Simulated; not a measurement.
# Al3GaAs4: further runs on a relaxed guess, part 3 of 3

The task, for Al3GaAs4: see whether it has a gap, which orbitals make up the states near it and how charge is shared, tighten the relaxation, compute its phonons and get its elastic tensor.

DFT PBE, scalar-relativistic, plane waves, PAW. The steps go on from the part before.

### 7 Strained cells: the elastic tensor

input.yaml

```yaml
crystal:
  lattice:
    - [-2.8664042, 2.8664042, 5.7332375]
    - [2.8664042, -2.8664042, 5.7332375]
    - [2.8664042, 2.8664042, -5.7332375]
  atoms:
    - { symbol: Al, position: [0.0, 0.0, 0.0] }
    - { symbol: Al, position: [0.25, 0.75, 0.5] }
    - { symbol: Al, position: [0.75, 0.25, 0.5] }
    - { symbol: Ga, position: [0.5, 0.5, 0.0] }
    - { symbol: As, position: [0.123817, 0.123817, 0.498503] }
    - { symbol: As, position: [0.374686, 0.876183, 0.0] }
    - { symbol: As, position: [0.625314, 0.625314, 0.501497] }
    - { symbol: As, position: [0.876183, 0.374686, 0.0] }
basis:
  ecutwfc: 420
kpoints:
  mp_grid: { grid: [8, 8, 8] }
hamiltonian:
  xc: pbe
scf:
  occupations: { method: fixed }
output:
  forces: true
  stress: true
  eigenvalues: true
  polarization: {}
elastic:
  mode: relaxed_ion
  stencil: two_point
```

Started as:

```sh
$ dft run input.yaml --threads 4 --pin off --max-ram 8192MiB --backend cpu --events-out ev --progress --plain --runs-dir out
```

Standard output:

```text
Warning: RAYON_NUM_THREADS=4 ignored (pool sized by the plan → 4); use --threads N
Engine: dft, aarch64-unknown-linux-gnu
Pseudopotentials: kind: paw
Pseudopotential: Al, paw, valence charge 3, recommended cutoff 420 eV (normal), Al.paw
Pseudopotential: Ga, paw, valence charge 13, recommended cutoff 420 eV (normal), Ga.paw
Pseudopotential: As, paw, valence charge 15, recommended cutoff 420 eV (normal), As.paw
Functional definition: PBE
  parameter kappa = 0.804
  parameter beta = 0.06672455060314922
  exchange = pbe_x(kappa = kappa, mu = beta*pi^2/3)
  correlation = pbe_c(beta = beta)
Crystal: 8 atoms, lattice volume = 188.423 Å³
Basis set: ecut = 420 eV, 3739 PW (Γ), exchange–correlation on 96×96×96 points (8 copies of the dense FFT grid, shifted against one another)
Bands: 50, of which v1, the nominal top of the filled ones, is band 41 counted from 1 (40 counted from 0)
Symmetry: 8 space group operations
Space group: I-42m (ITA 121), of the structure as read, at distance tolerance 5.7e-5 Å
k-points: 59 of 512 (time reversal used)
Non-local potential: Al, projectors of the file, l = 0: 2, l = 1: 2, l = 2: 1
Non-local potential: Ga, projectors of the file, l = 0: 2, l = 1: 2, l = 2: 3, l = 3: 1
Non-local potential: As, projectors of the file, l = 0: 2, l = 1: 2, l = 2: 3, l = 3: 1
PAW form: soft (Blöchl's): semilocal exchange-correlation on the pseudo side does not see the compensation charge
PAW one-centre angular grid: Al, 110 points (default); XC on 64 Gauss nodes
PAW one-centre angular grid: Ga, 590 points (default); XC on 64 Gauss nodes
PAW one-centre angular grid: As, 590 points (default); XC on 64 Gauss nodes
Initial density: superposition of atomic densities (neutral atoms: chi_scale 0, normalization atom), corrected by the library's trained network
Initial wavefunctions: pseudopotential atomic-orbital guess
Functional: x = pbe(κ = 0.804, μ = 0.2195149727645171), c = pbe(β = 0.06672455060314922)
SCF iter   1: F=—  HF=-24823.690842 eV  |F-HF|=—  |Δ(HF+E_count)|=         —  Δρ=1.75e-3  dr2=1.09e-2  ethr=1.77e-3  ⟨swp⟩=4.7  Hψ=9679  notcnv=0  defer=363
preconditioner: auto → Resta (q_TF=auto, 2.375 Å⁻¹)  ε∞=3.7  [insulator: Δε(μ)=1.318 eV  Ē_g=10.765 eV  n_scr=36 (ndim 8)  ℏωp=17.5 eV  f_vac=0.025  ε∞_Penn≈3.7]
SCF iter   2: F=—  HF=-24823.687096 eV  |F-HF|=—  |Δ(HF+E_count)|=   3.75e-3  Δρ=9.18e-4  dr2=2.93e-3  ethr=1.33e-5  ⟨swp⟩=2.1  Hψ=4783  notcnv=0  defer=412
SCF iter   3: F=—  HF=-24823.687000 eV  |F-HF|=—  |Δ(HF+E_count)|=   9.61e-5  Δρ=4.99e-4  dr2=3.75e-4  ethr=3.58e-6  ⟨swp⟩=2.0  Hψ=4120  notcnv=0  defer=412
SCF iter   4: F=—  HF=-24823.686707 eV  |F-HF|=—  |Δ(HF+E_count)|=   2.93e-4  Δρ=1.61e-4  dr2=7.52e-5  ethr=4.57e-7  ⟨swp⟩=2.0  Hψ=4045  notcnv=0  defer=394
SCF iter   5: F=—  HF=-24823.686771 eV  |F-HF|=—  |Δ(HF+E_count)|=   6.36e-5  Δρ=5.14e-5  dr2=5.56e-6  ethr=9.17e-8  ⟨swp⟩=2.0  Hψ=5179  notcnv=0  defer=218
SCF iter   6: F=—  HF=-24823.686767 eV  |F-HF|=—  |Δ(HF+E_count)|=   3.06e-6  Δρ=2.41e-5  dr2=1.33e-6  ethr=6.78e-9  ⟨swp⟩=2.0  Hψ=5179  notcnv=0  defer=196
SCF iter   7: F=—  HF=-24823.686768 eV  |F-HF|=—  |Δ(HF+E_count)|=   2.37e-7  Δρ=7.85e-6  dr2=8.74e-8  ethr=1.62e-9  ⟨swp⟩=2.0  Hψ=5179  notcnv=0  defer=196
SCF iter   8: F=—  HF=-24823.686768 eV  |F-HF|=—  |Δ(HF+E_count)|=   3.10e-7  Δρ=9.59e-7  dr2=1.93e-9  ethr=1.07e-10  ⟨swp⟩=2.0  Hψ=3704  notcnv=0  defer=196
SCF iter   9: F=—  HF=-24823.686768 eV  |F-HF|=—  |Δ(HF+E_count)|=   5.35e-9  Δρ=2.37e-7  dr2=1.19e-10  ethr=2.35e-12  ⟨swp⟩=2.0  Hψ=3704  notcnv=0  defer=197
SCF iter  10: F=—  HF=-24823.686768 eV  |F-HF|=—  |Δ(HF+E_count)|=  4.51e-10  Δρ=5.33e-8  dr2=7.75e-12  ethr=1.45e-13 (applied; sched 1.00e-12)  ⟨swp⟩=3.0  Hψ=5061  notcnv=0  defer=197
SCF iter  11: F=—  HF=-24823.686768 eV  |F-HF|=—  |Δ(HF+E_count)|=  1.09e-11  Δρ=1.44e-8  dr2=6.83e-13  ethr=9.45e-15 (applied; sched 1.00e-12)  ⟨swp⟩=2.0  Hψ=5179  notcnv=0  defer=197
SCF iter  12: F=-24823.686768 eV  HF=-24823.686768 eV  |F-HF|=2.55e-11  |Δ(HF+E_count)|=  1.09e-11  Δρ=4.66e-9  dr2=6.31e-14  ethr=1.00e-12  ⟨swp⟩=12.1  Hψ=15224  notcnv=0
SCF 1 converged in 12 iterations: F = -24823.686768 eV  dr2 = 6.31e-14
relax step   1: F+E_penalty+E_count = -24823.68676804 eV  Δ(F+E_penalty+E_count) = +0.000e0 eV  max|allowed force component| = 2.985e-4 eV/Å  Δτ_max = 0.0000 Å  (12 SCF iters, accepted)
Initial density: handed on by an earlier stage of this run
Initial wavefunctions: pseudopotential atomic-orbital guess (no wavefunctions were taken with the density)
iter 1 solved again at ethr=1.64e-7 eV; its pass at ethr=3.10e-3 eV (dr2=1.35e-4 eV) is discarded
SCF iter   1: F=—  HF=-24823.686804 eV  |F-HF|=—  |Δ(HF+E_count)|=         —  Δρ=2.44e-4  dr2=9.91e-5  ethr=1.64e-7  ⟨swp⟩=2.9  Hψ=15769  notcnv=0  defer=410
preconditioner: auto → Resta (q_TF=auto, 2.375 Å⁻¹)  ε∞=3.6  [insulator: Δε(μ)=1.327 eV  Ē_g=10.771 eV  n_scr=36 (ndim 8)  ℏωp=17.5 eV  f_vac=0.020  ε∞_Penn≈3.6]
SCF iter   2: F=—  HF=-24823.686776 eV  |F-HF|=—  |Δ(HF+E_count)|=   2.76e-5  Δρ=1.03e-4  dr2=1.31e-5  ethr=1.21e-7  ⟨swp⟩=2.4  Hψ=4060  notcnv=0  defer=342
SCF iter   3: F=—  HF=-24823.686772 eV  |F-HF|=—  |Δ(HF+E_count)|=   3.71e-6  Δρ=9.45e-6  dr2=9.71e-8  ethr=1.60e-8  ⟨swp⟩=2.0  Hψ=5179  notcnv=0  defer=260
SCF iter   4: F=—  HF=-24823.686768 eV  |F-HF|=—  |Δ(HF+E_count)|=   4.34e-6  Δρ=5.37e-6  dr2=4.44e-8  ethr=1.18e-10  ⟨swp⟩=2.0  Hψ=5179  notcnv=0  defer=220
SCF iter   5: F=—  HF=-24823.686768 eV  |F-HF|=—  |Δ(HF+E_count)|=   4.18e-9  Δρ=9.35e-7  dr2=2.02e-9  ethr=5.42e-11  ⟨swp⟩=2.0  Hψ=3999  notcnv=0  defer=220
SCF iter   6: F=—  HF=-24823.686768 eV  |F-HF|=—  |Δ(HF+E_count)|=   1.69e-9  Δρ=2.76e-7  dr2=1.17e-10  ethr=2.46e-12  ⟨swp⟩=3.0  Hψ=5153  notcnv=0  defer=220
SCF iter   7: F=—  HF=-24823.686768 eV  |F-HF|=—  |Δ(HF+E_count)|=  2.91e-11  Δρ=6.00e-8  dr2=1.19e-11  ethr=1.42e-13 (applied; sched 1.00e-12)  ⟨swp⟩=2.0  Hψ=5179  notcnv=0  defer=220
SCF iter   8: F=—  HF=-24823.686768 eV  |F-HF|=—  |Δ(HF+E_count)|=  1.09e-11  Δρ=2.71e-8  dr2=2.31e-12  ethr=1.45e-14 (applied; sched 1.00e-12)  ⟨swp⟩=2.0  Hψ=5179  notcnv=0  defer=220
SCF iter   9: F=-24823.686768 eV  HF=-24823.686768 eV  |F-HF|=1.46e-11  |Δ(HF+E_count)|=  3.64e-12  Δρ=6.25e-9  dr2=7.43e-14  ethr=1.00e-12  ⟨swp⟩=3.0  Hψ=11542  notcnv=0
SCF 2 converged in 9 iterations: F = -24823.686768 eV  dr2 = 7.43e-14
relax step   2: F+E_penalty+E_count = -24823.68676808 eV  Δ(F+E_penalty+E_count) = -3.801e-8 eV  max|allowed force component| = 2.340e-5 eV/Å  Δτ_max = 0.0000 Å  (9 SCF iters, accepted)
iter 1 solved again at ethr=7.91e-8 eV; its pass at ethr=3.10e-3 eV (dr2=6.48e-5 eV) is discarded
SCF iter   1: F=—  HF=-24823.686768 eV  |F-HF|=—  |Δ(HF+E_count)|=         —  Δρ=7.47e-7  dr2=4.93e-10  ethr=7.91e-8  ⟨swp⟩=3.0  Hψ=15984  notcnv=0  defer=410
eigensolver tolerance schedule: the retry pair's looser diagonalisation over-reported the residual by 131480.14 of it (diagonalisation noise at an unbounded share of the residual, at the tolerance the schedule requests for it); recorded, not acted on — ethr = c·dr2/N_el stays at c = 1.0e-1
preconditioner: auto → Resta (q_TF=auto, 2.375 Å⁻¹)  ε∞=3.6  [insulator: Δε(μ)=1.327 eV  Ē_g=10.772 eV  n_scr=36 (ndim 8)  ℏωp=17.5 eV  f_vac=0.020  ε∞_Penn≈3.6]
SCF iter   2: F=—  HF=-24823.686768 eV  |F-HF|=—  |Δ(HF+E_count)|=   1.97e-7  Δρ=5.31e-7  dr2=2.55e-10  ethr=6.01e-13 (applied; sched 1.00e-12)  ⟨swp⟩=3.8  Hψ=7493  notcnv=0  defer=333
SCF iter   3: F=—  HF=-24823.686768 eV  |F-HF|=—  |Δ(HF+E_count)|=  1.89e-10  Δρ=2.78e-7  dr2=6.83e-11  ethr=3.11e-13 (applied; sched 1.00e-12)  ⟨swp⟩=2.0  Hψ=3350  notcnv=0  defer=333
SCF iter   4: F=—  HF=-24823.686768 eV  |F-HF|=—  |Δ(HF+E_count)|=  2.55e-11  Δρ=1.66e-7  dr2=2.44e-11  ethr=8.33e-14 (applied; sched 1.00e-12)  ⟨swp⟩=2.0  Hψ=3055  notcnv=0  defer=333
SCF iter   5: F=—  HF=-24823.686768 eV  |F-HF|=—  |Δ(HF+E_count)|=  3.64e-12  Δρ=1.12e-7  dr2=1.11e-11  ethr=2.98e-14 (applied; sched 1.00e-12)  ⟨swp⟩=2.0  Hψ=3055  notcnv=0  defer=333
SCF iter   6: F=—  HF=-24823.686768 eV  |F-HF|=—  |Δ(HF+E_count)|=  7.28e-12  Δρ=8.83e-8  dr2=6.90e-12  ethr=1.36e-14 (applied; sched 1.00e-12)  ⟨swp⟩=1.0  Hψ=2760  notcnv=0  defer=333
SCF iter   7: F=—  HF=-24823.686768 eV  |F-HF|=—  |Δ(HF+E_count)|=  7.28e-12  Δρ=6.56e-8  dr2=3.80e-12  ethr=8.41e-15 (applied; sched 1.00e-12)  ⟨swp⟩=1.0  Hψ=2760  notcnv=0  defer=333
SCF iter   8: F=—  HF=-24823.686768 eV  |F-HF|=—  |Δ(HF+E_count)|=  7.28e-12  Δρ=5.29e-8  dr2=2.48e-12  ethr=4.63e-15 (applied; sched 1.00e-12)  ⟨swp⟩=1.0  Hψ=2760  notcnv=0  defer=333
SCF iter   9: F=—  HF=-24823.686768 eV  |F-HF|=—  |Δ(HF+E_count)|=  7.28e-12  Δρ=3.45e-8  dr2=1.06e-12  ethr=3.03e-15 (applied; sched 1.00e-12)  ⟨swp⟩=2.0  Hψ=3055  notcnv=0  defer=333
SCF iter  10: F=-24823.686768 eV  HF=-24823.686768 eV  |F-HF|=3.64e-12  |Δ(HF+E_count)|=  3.64e-12  Δρ=2.89e-10  dr2=1.91e-16  ethr=1.00e-12  ⟨swp⟩=10.7  Hψ=14915  notcnv=0
SCF 3 converged in 10 iterations: F = -24823.686768 eV  dr2 = 1.91e-16
Crystal: 8 atoms, lattice volume = 188.047 Å³
Symmetry: 4 space group operations
k-points: 95 of 512 (time reversal used)
iter 1 solved again at ethr=8.99e-6 eV; its pass at ethr=3.10e-3 eV (dr2=7.37e-3 eV) is discarded
SCF iter   1: F=—  HF=-24823.689758 eV  |F-HF|=—  |Δ(HF+E_count)|=         —  Δρ=3.53e-3  dr2=8.23e-3  ethr=8.99e-6  ⟨swp⟩=2.4  Hψ=21536  notcnv=0  defer=660
preconditioner: auto → Resta (q_TF=auto, 2.376 Å⁻¹)  ε∞=3.7  [insulator: Δε(μ)=1.330 eV  Ē_g=10.751 eV  n_scr=36 (ndim 8)  ℏωp=17.5 eV  f_vac=0.020  ε∞_Penn≈3.7]
SCF iter   2: F=—  HF=-24823.687183 eV  |F-HF|=—  |Δ(HF+E_count)|=   2.57e-3  Δρ=1.68e-3  dr2=1.78e-3  ethr=8.99e-6  ⟨swp⟩=2.0  Hψ=6639  notcnv=0  defer=664
SCF iter   3: F=—  HF=-24823.686616 eV  |F-HF|=—  |Δ(HF+E_count)|=   5.67e-4  Δρ=3.81e-4  dr2=1.55e-4  ethr=2.17e-6  ⟨swp⟩=3.0  Hψ=8519  notcnv=0  defer=664
SCF iter   4: F=—  HF=-24823.686506 eV  |F-HF|=—  |Δ(HF+E_count)|=   1.10e-4  Δρ=9.47e-5  dr2=8.85e-6  ethr=1.89e-7  ⟨swp⟩=2.0  Hψ=8278  notcnv=0  defer=461
SCF iter   5: F=—  HF=-24823.686515 eV  |F-HF|=—  |Δ(HF+E_count)|=   9.33e-6  Δρ=2.03e-5  dr2=9.71e-7  ethr=1.08e-8  ⟨swp⟩=2.0  Hψ=8304  notcnv=0  defer=309
SCF iter   6: F=—  HF=-24823.686511 eV  |F-HF|=—  |Δ(HF+E_count)|=   4.07e-6  Δρ=5.54e-6  dr2=6.71e-8  ethr=1.18e-9  ⟨swp⟩=2.0  Hψ=8348  notcnv=0  defer=298
SCF iter   7: F=—  HF=-24823.686511 eV  |F-HF|=—  |Δ(HF+E_count)|=   6.08e-8  Δρ=1.65e-6  dr2=7.09e-9  ethr=8.19e-11  ⟨swp⟩=2.0  Hψ=6448  notcnv=0  defer=298
SCF iter   8: F=—  HF=-24823.686511 eV  |F-HF|=—  |Δ(HF+E_count)|=   7.02e-9  Δρ=3.52e-7  dr2=3.39e-10  ethr=8.65e-12  ⟨swp⟩=2.0  Hψ=5973  notcnv=0  defer=298
SCF iter   9: F=—  HF=-24823.686511 eV  |F-HF|=—  |Δ(HF+E_count)|=  5.46e-10  Δρ=1.09e-7  dr2=1.98e-11  ethr=4.13e-13 (applied; sched 1.00e-12)  ⟨swp⟩=2.0  Hψ=6448  notcnv=0  defer=298
SCF iter  10: F=—  HF=-24823.686511 eV  |F-HF|=—  |Δ(HF+E_count)|=  5.46e-11  Δρ=2.47e-8  dr2=1.29e-12  ethr=2.41e-14 (applied; sched 1.00e-12)  ⟨swp⟩=2.0  Hψ=6448  notcnv=0  defer=298
SCF iter  11: F=-24823.686511 eV  HF=-24823.686511 eV  |F-HF|=7.28e-12  |Δ(HF+E_count)|=  3.64e-12  Δρ=7.07e-9  dr2=9.80e-14  ethr=1.00e-12  ⟨swp⟩=3.0  Hψ=18125  notcnv=0
SCF 4 converged in 11 iterations: F = -24823.686511 eV  dr2 = 9.80e-14
relax step   1: F+E_penalty+E_count = -24823.68651148 eV  Δ(F+E_penalty+E_count) = +0.000e0 eV  max|allowed force component| = 7.323e-4 eV/Å  Δτ_max = 0.0000 Å  (11 SCF iters, accepted)
[... from here on, the SCF cycles and remarks between the steps are left out ...]
relax step   2: F+E_penalty+E_count = -24823.68651169 eV  Δ(F+E_penalty+E_count) = -2.143e-7 eV  max|allowed force component| = 2.401e-4 eV/Å  Δτ_max = 0.0002 Å  (8 SCF iters, accepted)
relax step   3: F+E_penalty+E_count = -24823.68651171 eV  Δ(F+E_penalty+E_count) = -2.127e-8 eV  max|allowed force component| = 9.273e-6 eV/Å  Δτ_max = 0.0000 Å  (7 SCF iters, accepted)
relax step   1: F+E_penalty+E_count = -24823.68654240 eV  Δ(F+E_penalty+E_count) = +0.000e0 eV  max|allowed force component| = 7.760e-4 eV/Å  Δτ_max = 0.0000 Å  (11 SCF iters, accepted)
relax step   2: F+E_penalty+E_count = -24823.68654263 eV  Δ(F+E_penalty+E_count) = -2.223e-7 eV  max|allowed force component| = 2.466e-4 eV/Å  Δτ_max = 0.0002 Å  (8 SCF iters, accepted)
relax step   3: F+E_penalty+E_count = -24823.68654265 eV  Δ(F+E_penalty+E_count) = -2.275e-8 eV  max|allowed force component| = 1.049e-5 eV/Å  Δτ_max = 0.0000 Å  (7 SCF iters, accepted)
relax step   1: F+E_penalty+E_count = -24823.68652495 eV  Δ(F+E_penalty+E_count) = +0.000e0 eV  max|allowed force component| = 6.662e-4 eV/Å  Δτ_max = 0.0000 Å  (11 SCF iters, accepted)
relax step   2: F+E_penalty+E_count = -24823.68652517 eV  Δ(F+E_penalty+E_count) = -2.215e-7 eV  max|allowed force component| = 8.444e-5 eV/Å  Δτ_max = 0.0001 Å  (7 SCF iters, accepted)
relax step   3: F+E_penalty+E_count = -24823.68652517 eV  Δ(F+E_penalty+E_count) = -2.190e-9 eV  max|allowed force component| = 2.074e-5 eV/Å  Δτ_max = 0.0000 Å  (6 SCF iters, accepted)
relax step   1: F+E_penalty+E_count = -24823.68653601 eV  Δ(F+E_penalty+E_count) = +0.000e0 eV  max|allowed force component| = 7.124e-4 eV/Å  Δτ_max = 0.0000 Å  (11 SCF iters, accepted)
relax step   2: F+E_penalty+E_count = -24823.68653625 eV  Δ(F+E_penalty+E_count) = -2.448e-7 eV  max|allowed force component| = 8.222e-5 eV/Å  Δτ_max = 0.0001 Å  (7 SCF iters, accepted)
relax step   3: F+E_penalty+E_count = -24823.68653626 eV  Δ(F+E_penalty+E_count) = -2.165e-9 eV  max|allowed force component| = 2.086e-5 eV/Å  Δτ_max = 0.0000 Å  (6 SCF iters, accepted)
relax step   1: F+E_penalty+E_count = -24823.68660700 eV  Δ(F+E_penalty+E_count) = +0.000e0 eV  max|allowed force component| = 1.423e-2 eV/Å  Δτ_max = 0.0000 Å  (11 SCF iters, accepted)
iter 1 solved again at ethr=3.29e-9 eV; its pass at ethr=3.10e-3 eV (dr2=2.70e-6 eV) is discarded
SCF iter   1: F=—  HF=-24823.686644 eV  |F-HF|=—  |Δ(HF+E_count)|=         —  Δρ=5.31e-5  dr2=2.87e-6  ethr=3.29e-9  ⟨swp⟩=2.0  Hψ=23459  notcnv=0  defer=531
preconditioner: auto → Resta (q_TF=auto, 2.375 Å⁻¹)  ε∞=3.6  [insulator: Δε(μ)=1.323 eV  Ē_g=10.770 eV  n_scr=36 (ndim 8)  ℏωp=17.5 eV  f_vac=0.020  ε∞_Penn≈3.6]
SCF iter   2: F=—  HF=-24823.686649 eV  |F-HF|=—  |Δ(HF+E_count)|=   5.03e-6  Δρ=2.90e-5  dr2=9.75e-7  ethr=3.29e-9  ⟨swp⟩=1.0  Hψ=7006  notcnv=0  defer=531
SCF iter   3: F=—  HF=-24823.686649 eV  |F-HF|=—  |Δ(HF+E_count)|=   1.05e-8  Δρ=2.97e-6  dr2=1.84e-8  ethr=1.19e-9  ⟨swp⟩=2.1  Hψ=9407  notcnv=0  defer=531
SCF iter   4: F=—  HF=-24823.686649 eV  |F-HF|=—  |Δ(HF+E_count)|=   7.84e-9  Δρ=9.20e-7  dr2=2.94e-9  ethr=2.25e-11  ⟨swp⟩=2.0  Hψ=13156  notcnv=0  defer=531
SCF iter   5: F=—  HF=-24823.686649 eV  |F-HF|=—  |Δ(HF+E_count)|=   2.00e-9  Δρ=3.97e-7  dr2=3.28e-10  ethr=3.58e-12  ⟨swp⟩=2.0  Hψ=13156  notcnv=0  defer=531
SCF iter   6: F=—  HF=-24823.686649 eV  |F-HF|=—  |Δ(HF+E_count)|=  4.66e-10  Δρ=8.72e-8  dr2=1.82e-11  ethr=4.00e-13 (applied; sched 1.00e-12)  ⟨swp⟩=2.0  Hψ=9406  notcnv=0  defer=531
SCF iter   7: F=—  HF=-24823.686649 eV  |F-HF|=—  |Δ(HF+E_count)|=  3.64e-11  Δρ=1.95e-8  dr2=8.77e-13  ethr=2.22e-14 (applied; sched 1.00e-12)  ⟨swp⟩=2.0  Hψ=9406  notcnv=0  defer=531
SCF iter   8: F=—  HF=-24823.686649 eV  |F-HF|=—  |Δ(HF+E_count)|=    0.00e0  Δρ=7.24e-9  dr2=1.31e-13  ethr=1.00e-12  ⟨swp⟩=4.1  Hψ=26577  notcnv=0
SCF iter   9: F=-24823.686649 eV  HF=-24823.686649 eV  |F-HF|=0.00e0  |Δ(HF+E_count)|=    0.00e0  Δρ=3.00e-9  dr2=2.26e-14  ethr=1.00e-12  ⟨swp⟩=4.0  Hψ=26550  notcnv=0
SCF 21 converged in 9 iterations: F = -24823.686649 eV  dr2 = 2.26e-14
relax step   2: F+E_penalty+E_count = -24823.68664942 eV  Δ(F+E_penalty+E_count) = -4.242e-5 eV  max|allowed force component| = 2.265e-3 eV/Å  Δτ_max = 0.0007 Å  (9 SCF iters, accepted)
SCF iter   1: F=—  HF=-24823.686645 eV  |F-HF|=—  |Δ(HF+E_count)|=         —  Δρ=1.24e-5  dr2=1.21e-7  ethr=1.18e-9  ⟨swp⟩=4.0  Hψ=22606  notcnv=0  defer=546
preconditioner: auto → Resta (q_TF=auto, 2.375 Å⁻¹)  ε∞=3.6  [insulator: Δε(μ)=1.322 eV  Ē_g=10.770 eV  n_scr=36 (ndim 8)  ℏωp=17.5 eV  f_vac=0.020  ε∞_Penn≈3.6]
SCF iter   2: F=—  HF=-24823.686650 eV  |F-HF|=—  |Δ(HF+E_count)|=   5.17e-6  Δρ=6.41e-6  dr2=3.71e-8  ethr=1.47e-10  ⟨swp⟩=2.0  Hψ=9351  notcnv=0  defer=550
SCF iter   3: F=—  HF=-24823.686650 eV  |F-HF|=—  |Δ(HF+E_count)|=  1.46e-10  Δρ=6.85e-7  dr2=1.02e-9  ethr=4.53e-11  ⟨swp⟩=2.0  Hψ=8039  notcnv=0  defer=550
SCF iter   4: F=—  HF=-24823.686650 eV  |F-HF|=—  |Δ(HF+E_count)|=  2.91e-10  Δρ=1.82e-7  dr2=1.07e-10  ethr=1.25e-12  ⟨swp⟩=2.0  Hψ=13148  notcnv=0  defer=550
SCF iter   5: F=—  HF=-24823.686650 eV  |F-HF|=—  |Δ(HF+E_count)|=  6.18e-11  Δρ=7.79e-8  dr2=1.36e-11  ethr=1.30e-13 (applied; sched 1.00e-12)  ⟨swp⟩=2.0  Hψ=13156  notcnv=0  defer=550
SCF iter   6: F=—  HF=-24823.686650 eV  |F-HF|=—  |Δ(HF+E_count)|=  1.46e-11  Δρ=3.09e-8  dr2=2.06e-12  ethr=1.66e-14 (applied; sched 1.00e-12)  ⟨swp⟩=2.0  Hψ=13149  notcnv=0  defer=550
Step cancelled. What follows is not a result of the run: it is the report of the last solve that finished, which converged after 9 SCF iterations.
Free energy (F): -24823.686649 eV
Harris-Foulkes:  -24823.686649 eV  (|F-HF|=0.00e0)
Internal energy: -24823.686649 eV  (E = F + TS)
E sigma→0 (E₀):  -24823.686649 eV
Fermi energy:    6.370481 eV
--- Per-component energies (eV) ---
  E_band       = -1154.243424
  E_kinetic    = 595.452451
  E_local      = -10810.626862  (includes V_loc(G=0)·N_el)
  E_nonlocal   = -2225.580387
  E_hartree    = 5622.144729
  E_xc         = -503.631038
  E_vxc        = -459.985042  (∫ρ·V_xc dr)
  E_paw        = -10733.903662  (= ΣΔE_a)
  E_vpaw       = 502.207055  (= ΣTr[D̂ρ^β])
  E_aug_tail   = -0.000088  (compensation charges beyond the density's cutoff)
  E_ewald      = -6767.541791
  E_smearing   = -0.000000  (= −TS)
  E_closure    = -0.000000  (closes the sum)
  Σ components = -24823.686649   (vs F -24823.686649, Δ=0.00e0)
--- Forces (eV/Å), atoms counted from 1 ---
  atom   1  Al     0.00188881     0.00000000     0.00000000
  atom   2  Al     0.00206422    -0.00003188    -0.00000147
  atom   3  Al     0.00206422     0.00003188     0.00000147
  atom   4  Ga     0.00226540     0.00000000     0.00000000
  atom   5  As    -0.00207324    -0.00007086    -0.00000536
  atom   6  As    -0.00206807     0.00006955    -0.00000876
  atom   7  As    -0.00206807    -0.00006955     0.00000876
  atom   8  As    -0.00207324     0.00007086     0.00000536
  max |Σ_I F_I| component: 5.24e-8 eV/Å
End of that report.
Error: SIGTERM received: cancelled by the caller after 6 completed SCF iterations
```

Run time: 11 min. Hardware: 4 threads of Arm Neoverse V1, shared host.

The run hit its time limit, so its numbers aren't used.

### 8 What came out

What follows sums up all 3 parts.

| quantity | value |
| --- | --- |
| gap | 1.33 eV, direct on the path |
| Bader charges | Al +1.94 to +1.95, Ga +0.69, As -1.63 e |

In words: The gap is 1.33 eV, with the valence top at Γ and the conduction bottom at Γ on the path. Of the projected weight, the top eV of the valence band is As 4p (79 %), and the lowest eV of the conduction band Al 3p (33 %) and As 4p (20 %). Bader charges reach 1.9 e, yet ELF peaks on the Al–As line (0.92): the bond is polar, with a covalent part.
